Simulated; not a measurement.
# HF: a trial structure relaxed

Where does HF go from the start given, NaTl (B32) type (Fd-3m, No. 227)?

Method: DFT PBE, scalar-relativistic, plane waves, PAW.

2 further runs of the same task are left out: 2 set aside as unsound or not needed.

### 1 The system as given

The structure is cubic, space group Fd-3m (No. 227). Conventional cell: a = 5.431 Å, b = 5.431 Å, c = 5.431 Å, α = 90.00°, β = 90.00°, γ = 90.00°. H (site symmetry -43m) has 4 H at 2.35 Å and 4 F at 2.35 Å as nearest neighbours. F (site symmetry -43m) is surrounded by 4 H at 2.35 Å and 4 F at 2.35 Å.

As a file:

```cif
data_structure
_symmetry_space_group_name_H-M 'Fd-3m:1'
_symmetry_Int_Tables_number 227
_cell_length_a 5.4314
_cell_length_b 5.4314
_cell_length_c 5.4314
_cell_angle_alpha 90.000
_cell_angle_beta 90.000
_cell_angle_gamma 90.000
_cell_volume 160.22
loop_
_atom_site_label
_atom_site_type_symbol
_atom_site_symmetry_multiplicity
_atom_site_Wyckoff_symbol
_atom_site_fract_x
_atom_site_fract_y
_atom_site_fract_z
_atom_site_occupancy
H1 H 8 a 0.50000 0.00000 0.50000 1
F1 F 8 b 0.00000 0.00000 0.50000 1
```

This is candidate A: NaTl (B32) type (Fd-3m, No. 227).

### 2 Probe: one point at the start (candidate A)

input.yaml reads:

```yaml
crystal:
  lattice:
    - [0.0, 2.7156759427, 2.7156759427]
    - [2.7156759427, 0.0, 2.7156759427]
    - [2.7156759427, 2.7156759427, 0.0]
  atoms:
    - { symbol: H, position: [0.5, 0.5, 0.5] }
    - { symbol: H, position: [0.75, 0.75, 0.75] }
    - { symbol: F, position: [0.0, 0.0, 0.0] }
    - { symbol: F, position: [0.25, 0.25, 0.25] }
basis:
  ecutwfc: 420
kpoints:
  mp_grid: { grid: [6, 6, 6] }
hamiltonian:
  xc: pbe
scf:
  occupations: { method: gaussian, width: 0.1 }
  lower_state_search: "off"
output:
  forces: true
  stress: true
  eigenvalues: true
```

Command:

```console
$ dft run input.yaml --threads 1 --pin off --max-ram 2560MiB --backend cpu --events-out ev --progress --plain --runs-dir out
```

Log, shortened:

```text
Warning: RAYON_NUM_THREADS=1 ignored (pool sized by the plan → 1); use --threads N
[...]
Pseudopotentials: kind: paw
Pseudopotential: H, paw, valence charge 1, recommended cutoff 420 eV (normal), H.paw
Pseudopotential: F, paw, valence charge 7, recommended cutoff 420 eV (normal), F.paw
Functional definition: PBE
[...]
Crystal: 4 atoms, lattice volume = 40.056 Å³
Basis set: ecut = 420 eV, 749 PW (Γ), exchange–correlation on 54×54×54 points (8 copies of the dense FFT grid, shifted against one another)
Bands: 12, of which v1, the nominal top of the filled ones, is band 8 counted from 1 (7 counted from 0)
Symmetry: 48 space group operations
Space group: Fd-3m (ITA 227), of the structure as read, at distance tolerance 3.4e-5 Å
[...]
Free energy (F): -1638.936025 eV
[...]
E sigma→0 (E₀):  -1638.931739 eV
Entropy (-TS):   -0.008573 eV (-2.143 meV/atom)
Fermi energy:    -1.923402 eV
[...]
--- Forces (eV/Å), atoms counted from 1 ---
  atom   1  H      0.00000000    -0.00000000    -0.00000000
  atom   2  H      0.00000000     0.00000000     0.00000000
  atom   3  F      0.00000000     0.00000000    -0.00000000
  atom   4  F      0.00000000    -0.00000000     0.00000000
[...]
--- Stress (GPa, compression-positive) ---
      -11.815945       0.000000      -0.000000
       -0.000000     -11.815945       0.000000
       -0.000000      -0.000000     -11.815945
  P = ⅓ Tr σ = -11.8159 GPa (-118.159 kbar)
--- Band table (eV; the first three rows and the last of 16) ---
  k-point 0: bands = ["-22.6973", "-21.1706", "-4.0479", "-3.7591", "-3.7591", "-3.7591", "-2.6312", "-2.6312", "-2.6312", "1.2082", "13.3899", "13.3899"]
[...]
```

Wall time 0.68 s (1 thread of Arm Neoverse V1, shared host); peak memory 0.25 GiB.

Read-out: pressure -11.8 GPa, largest force 0.00 eV/Å, gap on this mesh none (metal). Stress or forces are large, so a loose relaxation on a coarse mesh comes first.

### 3 A loose first relaxation (candidate A)

Changes to input.yaml since step 2:

```diff
@@ -23 +23,6 @@
   eigenvalues: true
+relax:
+  adjacent_minimum: "off"
+  f_tol: 0.04
+  max_steps: 70
+  cell: { stress_tol: 0.4 }
```

Command:

```console
$ dft run input.yaml --threads 1 --pin off --max-ram 2560MiB --backend cpu --events-out ev --progress --plain --runs-dir out
```

Log:

```text
Warning: RAYON_NUM_THREADS=1 ignored (pool sized by the plan → 1); use --threads N
Engine: dft, aarch64-unknown-linux-gnu
[... 4 set-up lines as earlier in the session ...]
  parameter kappa = 0.804
  parameter beta = 0.06672455060314922
  exchange = pbe_x(kappa = kappa, mu = beta*pi^2/3)
  correlation = pbe_c(beta = beta)
Crystal: 4 atoms, lattice volume = 40.056 Å³
Basis set: ecut = 420 eV, 749 PW (Γ), exchange–correlation on 54×54×54 points (8 copies of the dense FFT grid, shifted against one another)
Bands: 12, of which v1, the nominal top of the filled ones, is band 8 counted from 1 (7 counted from 0)
[... 2 set-up lines as earlier in the session ...]
k-points: 16 of 216
Non-local potential: H, projectors of the file, l = 0: 2, l = 1: 1
Non-local potential: F, projectors of the file, l = 0: 2, l = 1: 2, l = 2: 1
PAW form: soft (Blöchl's): semilocal exchange-correlation on the pseudo side does not see the compensation charge
PAW one-centre angular grid: H, 110 points (default); XC on 64 Gauss nodes
PAW one-centre angular grid: F, 110 points (default); XC on 64 Gauss nodes
Initial density: superposition of atomic densities (neutral atoms: chi_scale 0, normalization atom), corrected by the library's trained network
Initial wavefunctions: pseudopotential atomic-orbital guess
Functional: x = pbe(κ = 0.804, μ = 0.2195149727645171), c = pbe(β = 0.06672455060314922)
SCF iter   1: F=—  HF=-1638.929128 eV  |F-HF|=—  |Δ(HF+E_count)|=         —  Δρ=6.66e-3  dr2=1.66e-2  ethr=1.77e-3  ⟨swp⟩=4.2  Hψ=914  notcnv=0
preconditioner: auto → Kerker (q_TF=auto, 2.341 Å⁻¹)  [metal: Δε(μ)=0.042 eV  Ē_g=13.534 eV  σ=0.100 eV  W_gap=0.23  n_scr=14 (ndim 8)  ℏωp=23.5 eV  f_vac=0.000  D(μ)=1.65/eV (n_scr^D=14)]
SCF iter   2: F=—  HF=-1638.933679 eV  |F-HF|=—  |Δ(HF+E_count)|=   4.55e-3  Δρ=2.65e-3  dr2=2.88e-3  ethr=1.04e-4  ⟨swp⟩=1.0  Hψ=320  notcnv=0
SCF iter   3: F=—  HF=-1638.935993 eV  |F-HF|=—  |Δ(HF+E_count)|=   2.31e-3  Δρ=6.98e-4  dr2=1.89e-4  ethr=1.80e-5  ⟨swp⟩=1.0  Hψ=192  notcnv=0
SCF iter   4: F=—  HF=-1638.936120 eV  |F-HF|=—  |Δ(HF+E_count)|=   1.28e-4  Δρ=8.00e-5  dr2=1.61e-6  ethr=1.18e-6  ⟨swp⟩=2.6  Hψ=259  notcnv=0
SCF iter   5: F=—  HF=-1638.936025 eV  |F-HF|=—  |Δ(HF+E_count)|=   9.49e-5  Δρ=1.21e-5  dr2=8.13e-8  ethr=1.00e-8  ⟨swp⟩=2.1  Hψ=299  notcnv=0
SCF iter   6: F=-1638.936025 eV  HF=-1638.936025 eV  |F-HF|=1.17e-9  |Δ(HF+E_count)|=   3.31e-8  Δρ=2.28e-6  dr2=1.27e-9  ethr=5.08e-10  ⟨swp⟩=2.0  Hψ=622  notcnv=0
SCF 1 converged in 6 iterations: F = -1638.936025 eV  dr2 = 1.27e-9
relax step   1: F+E_penalty+E_count = -1638.93602539 eV  Δ(F+E_penalty+E_count) = +0.000e0 eV  max|allowed force component| = 1.271e-17 eV/Å  Δτ_max = 0.0000 Å  P = -11.816 GPa  Ω = 40.056 Å³  (6 SCF iters, dr2 threshold 1.00e-7 eV, accepted)
Crystal: 4 atoms, lattice volume = 34.478 Å³
Basis set: ecut = 420 eV, 645 PW (Γ), exchange–correlation on 54×54×54 points (8 copies of the dense FFT grid, shifted against one another)
Initial density: handed on by an earlier stage of this run
Initial wavefunctions: those handed on with the density
iter 1 solved again at ethr=4.87e-4 eV; its pass at ethr=3.10e-3 eV (dr2=7.80e-2 eV) is discarded
SCF iter   1: F=—  HF=-1639.325755 eV  |F-HF|=—  |Δ(HF+E_count)|=         —  Δρ=1.63e-2  dr2=7.82e-2  ethr=4.87e-4  ⟨swp⟩=1.0  Hψ=1288  notcnv=0
preconditioner: auto → none  [metal: Δε(μ)=0.034 eV  Ē_g=14.465 eV  σ=0.100 eV  W_gap=0.19  n_scr=8 (ndim 8)  ℏωp=25.3 eV  f_vac=0.000  D(μ)=1.34/eV (n_scr^D=14)]
SCF iter   2: F=—  HF=-1639.315585 eV  |F-HF|=—  |Δ(HF+E_count)|=   1.02e-2  Δρ=5.65e-3  dr2=1.03e-2  ethr=4.87e-4  ⟨swp⟩=1.8  Hψ=210  notcnv=0
SCF iter   3: F=—  HF=-1639.314696 eV  |F-HF|=—  |Δ(HF+E_count)|=   8.89e-4  Δρ=1.07e-3  dr2=3.09e-4  ethr=6.43e-5  ⟨swp⟩=1.0  Hψ=192  notcnv=0
SCF iter   4: F=—  HF=-1639.314751 eV  |F-HF|=—  |Δ(HF+E_count)|=   5.48e-5  Δρ=9.95e-5  dr2=1.39e-6  ethr=1.93e-6  ⟨swp⟩=2.2  Hψ=235  notcnv=0
iter 5 did not close the SCF: its close was put off for the readings that it lacked (scf_convergence_deferred on its scf_iter line)
SCF iter   5: F=-1639.314755 eV  HF=-1639.314755 eV  |F-HF|=4.21e-9  |Δ(HF+E_count)|=   4.31e-6  Δρ=5.40e-6  dr2=5.23e-9  ethr=8.68e-9  ⟨swp⟩=2.1  Hψ=285  notcnv=0
SCF iter   6: F=-1639.314755 eV  HF=-1639.314755 eV  |F-HF|=1.71e-11  |Δ(HF+E_count)|=   5.97e-9  Δρ=5.02e-7  dr2=3.31e-11  ethr=3.27e-11  ⟨swp⟩=1.1  Hψ=547  notcnv=0
SCF 2 converged in 6 iterations: F = -1639.314755 eV  dr2 = 3.31e-11
relax step   2: F+E_penalty+E_count = -1639.31475483 eV  Δ(F+E_penalty+E_count) = -3.787e-1 eV  max|allowed force component| = 7.751e-17 eV/Å  Δτ_max = 0.0000 Å  P = -8.030 GPa  Ω = 34.478 Å³  energy of the carried Pulay correction = +2.438e-2 eV  (6 SCF iters, dr2 threshold 4.00e-7 eV, accepted)
Crystal: 4 atoms, lattice volume = 29.445 Å³
Basis set: ecut = 420 eV, 561 PW (Γ), exchange–correlation on 54×54×54 points (8 copies of the dense FFT grid, shifted against one another)
iter 1 solved again at ethr=4.19e-4 eV; its pass at ethr=3.10e-3 eV (dr2=6.70e-2 eV) is discarded
SCF iter   1: F=—  HF=-1639.491491 eV  |F-HF|=—  |Δ(HF+E_count)|=         —  Δρ=1.76e-2  dr2=6.72e-2  ethr=4.19e-4  ⟨swp⟩=1.0  Hψ=1307  notcnv=0
preconditioner: auto → none  [metal: Δε(μ)=0.062 eV  Ē_g=15.486 eV  σ=0.100 eV  W_gap=0.34  n_scr=8 (ndim 8)  ℏωp=27.4 eV  f_vac=0.000  D(μ)=1.16/eV (n_scr^D=14)]
SCF iter   2: F=—  HF=-1639.481057 eV  |F-HF|=—  |Δ(HF+E_count)|=   1.04e-2  Δρ=5.08e-3  dr2=6.24e-3  ethr=4.19e-4  ⟨swp⟩=1.8  Hψ=222  notcnv=0
SCF iter   3: F=—  HF=-1639.480568 eV  |F-HF|=—  |Δ(HF+E_count)|=   4.89e-4  Δρ=1.03e-3  dr2=2.32e-4  ethr=3.90e-5  ⟨swp⟩=1.0  Hψ=192  notcnv=0
SCF iter   4: F=—  HF=-1639.480563 eV  |F-HF|=—  |Δ(HF+E_count)|=   5.31e-6  Δρ=9.23e-5  dr2=1.22e-6  ethr=1.45e-6  ⟨swp⟩=2.5  Hψ=253  notcnv=0
iter 5 did not close the SCF: its close was put off for the readings that it lacked (scf_convergence_deferred on its scf_iter line)
SCF iter   5: F=-1639.480564 eV  HF=-1639.480564 eV  |F-HF|=5.28e-10  |Δ(HF+E_count)|=   1.50e-6  Δρ=7.10e-6  dr2=7.92e-9  ethr=7.61e-9  ⟨swp⟩=2.2  Hψ=279  notcnv=0
SCF iter   6: F=-1639.480564 eV  HF=-1639.480564 eV  |F-HF|=3.87e-12  |Δ(HF+E_count)|=   4.55e-9  Δρ=4.10e-7  dr2=2.88e-11  ethr=4.95e-11  ⟨swp⟩=1.2  Hψ=530  notcnv=0
SCF 3 converged in 6 iterations: F = -1639.480564 eV  dr2 = 2.88e-11
relax step   3: F+E_penalty+E_count = -1639.48056446 eV  Δ(F+E_penalty+E_count) = -1.658e-1 eV  max|allowed force component| = 1.041e-16 eV/Å  Δτ_max = 0.0000 Å  P = +0.356 GPa  Ω = 29.445 Å³  energy of the carried Pulay correction = +4.976e-2 eV  (6 SCF iters, dr2 threshold 4.00e-7 eV, accepted)
Basis set: ecut = 420 eV, 561 PW (Γ), exchange–correlation on 48×48×48 points (8 copies of the dense FFT grid, shifted against one another)
Initial wavefunctions: pseudopotential atomic-orbital guess (no wavefunctions were taken with the density)
iter 1 solved again at ethr=9.24e-7 eV; its pass at ethr=3.10e-3 eV (dr2=1.48e-4 eV) is discarded
SCF iter   1: F=—  HF=-1639.469156 eV  |F-HF|=—  |Δ(HF+E_count)|=         —  Δρ=1.02e-3  dr2=3.99e-5  ethr=9.24e-7  ⟨swp⟩=2.2  Hψ=1352  notcnv=0
preconditioner: auto → none  [insulator: Δε(μ)=0.113 eV  Ē_g=15.388 eV  σ=0.100 eV  W_gap=0.57  n_scr=8 (ndim 8)  ℏωp=27.4 eV  f_vac=0.000  D(μ)=1.18/eV (n_scr^D=14)  ε∞_Penn≈4.2]
SCF iter   2: F=—  HF=-1639.468874 eV  |F-HF|=—  |Δ(HF+E_count)|=   2.81e-4  Δρ=4.40e-4  dr2=7.66e-6  ethr=2.50e-7  ⟨swp⟩=2.1  Hψ=298  notcnv=0
SCF iter   3: F=—  HF=-1639.468895 eV  |F-HF|=—  |Δ(HF+E_count)|=   2.09e-5  Δρ=6.38e-5  dr2=1.50e-7  ethr=4.79e-8  ⟨swp⟩=2.3  Hψ=306  notcnv=0
SCF iter   4: F=—  HF=-1639.468897 eV  |F-HF|=—  |Δ(HF+E_count)|=   2.05e-6  Δρ=7.71e-6  dr2=1.48e-8  ethr=9.35e-10  ⟨swp⟩=2.4  Hψ=330  notcnv=0
iter 5 did not close the SCF: its close was put off for the readings that it lacked (scf_convergence_deferred on its scf_iter line)
SCF iter   5: F=-1639.468897 eV  HF=-1639.468897 eV  |F-HF|=6.80e-11  |Δ(HF+E_count)|=   4.01e-9  Δρ=5.41e-7  dr2=4.00e-11  ethr=9.22e-11  ⟨swp⟩=1.1  Hψ=200  notcnv=0
SCF iter   6: F=-1639.468897 eV  HF=-1639.468897 eV  |F-HF|=9.09e-13  |Δ(HF+E_count)|=  9.75e-11  Δρ=9.79e-8  dr2=2.26e-12  ethr=1.00e-12  ⟨swp⟩=1.3  Hψ=500  notcnv=0
SCF 4 converged in 6 iterations: F = -1639.468897 eV  dr2 = 2.26e-12
relax step   4: F+E_penalty+E_count = -1639.46889733 eV  Δ(F+E_penalty+E_count) = +1.167e-2 eV  max|allowed force component| = 6.707e-17 eV/Å  Δτ_max = 0.0000 Å  P = -0.475 GPa  Ω = 29.445 Å³  stress off target by 4.75e-1 GPa  SCF on the basis re-selected at this cell (its energy is not comparable with the rows above)  (6 SCF iters)
basis re-selected at this cell: Δ(F+E_penalty+E_count) = +1.167e-2 eV, ΔP = -0.831 GPa vs the last step (what re-selecting the basis moved, of the pressure what is left beyond the Pulay correction that the steps carried, after the strain that the cell walked since its last selection, with what the two solves' SCF thresholds leave and, on support functions, any second-order correction that the steps lacked; it is no measure of the basis error at this ecutwfc). The dense FFT grid was sized anew with the basis: this SCF ran on 24×24×24 points, the steps before it on 27×27×27, so part of this shift can come from that change (see relax.cell in the input reference). This SCF's stress stands 4.75e-1 GPa from its target on what of the cell is left free (relax.cell.stress_tol is 4.00e-1 GPa) and its largest allowed force component is 6.71e-17 eV/Å (relax.f_tol is 4.00e-2 eV/Å): not within both, so this SCF does not close the relaxation
Crystal: 4 atoms, lattice volume = 29.243 Å³
Basis set: ecut = 420 eV, 537 PW (Γ), exchange–correlation on 48×48×48 points (8 copies of the dense FFT grid, shifted against one another)
iter 1 solved again at ethr=1.07e-6 eV; its pass at ethr=3.10e-3 eV (dr2=1.71e-4 eV) is discarded
SCF iter   1: F=—  HF=-1639.470644 eV  |F-HF|=—  |Δ(HF+E_count)|=         —  Δρ=9.06e-4  dr2=1.60e-4  ethr=1.07e-6  ⟨swp⟩=1.2  Hψ=1144  notcnv=0
preconditioner: auto → none  [insulator: Δε(μ)=0.112 eV  Ē_g=15.440 eV  σ=0.100 eV  W_gap=0.57  n_scr=8 (ndim 8)  ℏωp=27.5 eV  f_vac=0.000  D(μ)=1.18/eV (n_scr^D=14)  ε∞_Penn≈4.2]
SCF iter   2: F=—  HF=-1639.470285 eV  |F-HF|=—  |Δ(HF+E_count)|=   3.59e-4  Δρ=2.22e-4  dr2=1.05e-5  ethr=1.00e-6  ⟨swp⟩=1.9  Hψ=275  notcnv=0
SCF iter   3: F=—  HF=-1639.470285 eV  |F-HF|=—  |Δ(HF+E_count)|=   4.48e-7  Δρ=4.96e-5  dr2=4.78e-7  ethr=6.57e-8  ⟨swp⟩=1.4  Hψ=226  notcnv=0
iter 4 did not close the SCF: its close was put off for the readings that it lacked (scf_convergence_deferred on its scf_iter line)
SCF iter   4: F=-1639.470285 eV  HF=-1639.470285 eV  |F-HF|=1.81e-9  |Δ(HF+E_count)|=   3.16e-7  Δρ=3.78e-6  dr2=1.73e-9  ethr=2.99e-9  ⟨swp⟩=2.6  Hψ=276  notcnv=0
iter 5 did not close the SCF: its close was put off for the readings that it lacked (scf_convergence_deferred on its scf_iter line)
SCF iter   5: F=-1639.470285 eV  HF=-1639.470285 eV  |F-HF|=2.32e-10  |Δ(HF+E_count)|=   2.33e-9  Δρ=1.28e-6  dr2=2.85e-10  ethr=1.08e-11  ⟨swp⟩=2.1  Hψ=298  notcnv=0
SCF iter   6: F=-1639.470285 eV  HF=-1639.470285 eV  |F-HF|=4.55e-13  |Δ(HF+E_count)|=  3.75e-11  Δρ=1.10e-7  dr2=2.12e-12  ethr=1.78e-12  ⟨swp⟩=1.0  Hψ=555  notcnv=0
SCF 5 converged in 6 iterations: F = -1639.470285 eV  dr2 = 2.12e-12
relax step   5: F+E_penalty+E_count = -1639.47028495 eV  Δ(F+E_penalty+E_count) = -1.388e-3 eV  max|allowed force component| = 7.173e-17 eV/Å  Δτ_max = 0.0000 Å  P = +0.111 GPa  Ω = 29.243 Å³  energy of the carried Pulay correction = +1.157e-3 eV  (6 SCF iters, dr2 threshold 4.00e-7 eV, accepted)
iter 1 solved again at ethr=8.79e-7 eV; its pass at ethr=3.10e-3 eV (dr2=1.41e-4 eV) is discarded
SCF iter   1: F=—  HF=-1639.469344 eV  |F-HF|=—  |Δ(HF+E_count)|=         —  Δρ=9.46e-5  dr2=3.55e-7  ethr=8.79e-7  ⟨swp⟩=2.1  Hψ=1338  notcnv=0
eigensolver tolerance schedule: the retry pair's looser diagonalisation over-reported the residual by 394.85 of it (diagonalisation noise at 0.13 of the residual, at the tolerance the schedule requests for it); recorded, not acted on — ethr = c·dr2/N_el stays at c = 1.0e-1
preconditioner: auto → none  [insulator: Δε(μ)=0.114 eV  Ē_g=15.436 eV  σ=0.100 eV  W_gap=0.58  n_scr=8 (ndim 8)  ℏωp=27.5 eV  f_vac=0.000  D(μ)=1.18/eV (n_scr^D=14)  ε∞_Penn≈4.2]
SCF iter   2: F=—  HF=-1639.469014 eV  |F-HF|=—  |Δ(HF+E_count)|=   3.30e-4  Δρ=4.22e-5  dr2=5.91e-8  ethr=2.22e-9  ⟨swp⟩=2.0  Hψ=323  notcnv=0
SCF iter   3: F=—  HF=-1639.469014 eV  |F-HF|=—  |Δ(HF+E_count)|=   1.44e-7  Δρ=5.51e-6  dr2=3.07e-9  ethr=3.69e-10  ⟨swp⟩=2.1  Hψ=322  notcnv=0
iter 4 did not close the SCF: its close was put off for the readings that it lacked (scf_convergence_deferred on its scf_iter line)
SCF iter   4: F=-1639.469014 eV  HF=-1639.469014 eV  |F-HF|=1.13e-10  |Δ(HF+E_count)|=   1.89e-9  Δρ=1.56e-6  dr2=3.15e-10  ethr=1.92e-11  ⟨swp⟩=2.9  Hψ=345  notcnv=0
iter 5 did not close the SCF: its close was put off for the readings that it lacked (scf_convergence_deferred on its scf_iter line)
SCF iter   5: F=-1639.469014 eV  HF=-1639.469014 eV  |F-HF|=9.09e-12  |Δ(HF+E_count)|=  8.73e-11  Δρ=3.20e-7  dr2=2.44e-11  ethr=1.97e-12  ⟨swp⟩=1.9  Hψ=279  notcnv=0
SCF iter   6: F=-1639.469014 eV  HF=-1639.469014 eV  |F-HF|=2.27e-13  |Δ(HF+E_count)|=  5.91e-12  Δρ=2.64e-8  dr2=9.64e-14  ethr=1.00e-12  ⟨swp⟩=1.0  Hψ=448  notcnv=0
SCF 6 converged in 6 iterations: F = -1639.469014 eV  dr2 = 9.64e-14
relax step   6: F+E_penalty+E_count = -1639.46901426 eV  Δ(F+E_penalty+E_count) = +1.271e-3 eV  max|allowed force component| = 4.630e-17 eV/Å  Δτ_max = 0.0000 Å  P = +0.046 GPa  Ω = 29.243 Å³  stress off target by 4.62e-2 GPa  SCF on the basis re-selected at this cell (its energy is not comparable with the rows above)  (6 SCF iters)
basis re-selected at this cell: Δ(F+E_penalty+E_count) = +1.271e-3 eV, ΔP = -0.065 GPa vs the last step (what re-selecting the basis moved, of the pressure what is left beyond the Pulay correction that the steps carried, after the strain that the cell walked since its last selection, with what the two solves' SCF thresholds leave and, on support functions, any second-order correction that the steps lacked; it is no measure of the basis error at this ecutwfc). This SCF's stress stands 4.62e-2 GPa from its target on what of the cell is left free (relax.cell.stress_tol is 4.00e-1 GPa) and its largest allowed force component is 4.63e-17 eV/Å (relax.f_tol is 4.00e-2 eV/Å): within both
SCF converged after 6 iterations
Free energy (F): -1639.469014 eV
Harris-Foulkes:  -1639.469014 eV  (|F-HF|=2.27e-13)
Internal energy: -1639.463139 eV  (E = F + TS)
E sigma→0 (E₀):  -1639.466077 eV
Entropy (-TS):   -0.005875 eV (-1.469 meV/atom)
Fermi energy:    0.755277 eV
--- Per-component energies (eV) ---
  E_band       = -101.112227
  E_kinetic    = 424.643101
  E_local      = -1218.038588  (includes V_loc(G=0)·N_el)
  E_nonlocal   = 149.200424
  E_hartree    = 446.462032
  E_xc         = -171.348668
  E_vxc        = -219.841163  (∫ρ·V_xc dr)
  E_paw        = -399.372906  (= ΣΔE_a)
  E_vpaw       = -130.002991  (= ΣTr[D̂ρ^β])
  E_aug_tail   = 0.002919  (compensation charges beyond the density's cutoff)
  E_ewald      = -871.011452
  E_smearing   = -0.005875  (= −TS)
  E_closure    = -0.000000  (closes the sum)
  Σ components = -1639.469014   (vs F -1639.469014, Δ=0.00e0)
--- Forces (eV/Å), atoms counted from 1 ---
  atom   1  H      0.00000000     0.00000000    -0.00000000
  atom   2  H     -0.00000000     0.00000000     0.00000000
  atom   3  F      0.00000000     0.00000000    -0.00000000
  atom   4  F      0.00000000    -0.00000000     0.00000000
  max |Σ_I F_I| component: 1.88e-17 eV/Å
--- Stress (GPa, compression-positive) ---
        0.046217      -0.000000      -0.000000
       -0.000000       0.046217       0.000000
       -0.000000       0.000000       0.046217
  P = ⅓ Tr σ = 0.0462 GPa (0.462 kbar)
--- Band table (eV; the first three rows and the last of 16) ---
  k-point 0: bands = ["-21.6517", "-18.5821", "-2.0964", "-2.0964", "-2.0964", "-1.8828", "-0.4135", "-0.4135", "-0.4135", "5.2572", "17.5968", "17.5968"]
  k-point 1: bands = ["-21.4956", "-18.7407", "-3.1714", "-2.2780", "-2.2780", "-1.5722", "-0.2314", "-0.2314", "0.6939", "4.6701", "16.7732", "16.7732"]
  k-point 2: bands = ["-21.1116", "-19.1265", "-4.4336", "-2.5572", "-2.5572", "-0.4777", "0.0459", "0.0459", "1.5740", "3.6118", "15.8293", "15.8293"]
  k-point 15: bands = ["-20.1151", "-20.1151", "-4.1251", "-4.1251", "-1.6761", "-1.6761", "0.4493", "0.4493", "2.5685", "2.5685", "15.4549", "15.4549"]
--- Relaxed structure (4 steps of the walk, 4 accepted, 2 SCFs on fresh bases) ---
  F+E_penalty+E_count = -1639.46901426 eV   max|allowed force component| = 4.630e-17 eV/Å   (the final SCF, on the basis selected at the relaxed cell)
  cell:  # Å, volume = 29.2429 Å³
    - [-4.7450649770559745e-34, 2.4452894078944474, 2.4452894078944474]
    - [2.4452894078944474, 1.1783045540290622e-34, 2.4452894078944474]
    - [2.4452894078944474, 2.4452894078944474, -7.57936589893219e-34]
  atoms:
    - { symbol: H, position: [0.5, 0.5, 0.5] }
    - { symbol: H, position: [0.7500000000000001, 0.7500000000000001, 0.7500000000000001] }
    - { symbol: F, position: [-2.19128597342372e-34, 3.6207468612702937e-34, 4.3308601834628075e-35] }
    - { symbol: F, position: [0.25, 0.25, 0.25] }
```

It took 3.9 s on 1 thread of Arm Neoverse V1, shared host; peak memory 0.27 GiB.

The steps of the relaxation:

```csv
step,E - E(step 1) (eV/cell),largest force component (eV/Å),pressure (GPa),volume (Å³)
1,0.0000,0.0000,-11.82,40.06
2,-0.3787,0.0000,-8.03,34.48
3,-0.5445,0.0000,0.36,29.44
4,-0.5329,0.0000,-0.48,29.44
5,-0.5343,0.0000,0.11,29.24
6,-0.5330,0.0000,0.05,29.24
```

Step 1 is the start. Steps 4, 6 each repeat the geometry before them on a plane-wave basis chosen anew, so the energy can jump there without any move.

Lengths and angles in the start's conventional setting:

|  | before | after | change |
| --- | --- | --- | --- |
| a (Å) | 5.431 | 4.891 | -10.0 % |
| b (Å) | 5.431 | 4.891 | -10.0 % |
| c (Å) | 5.431 | 4.891 | -10.0 % |
| volume (Å³/atom) | 10.01 | 7.31 | -27.0 % |
| shortest distance (Å) | 2.352 | 2.118 | -10.0 % |
| space group (0.01 Å) | Fd-3m | Fd-3m | same |

Forces and stress were held to the start's 48 operations: a distortion of lower symmetry was not tested.

(Part 1 of 2 ends here.)
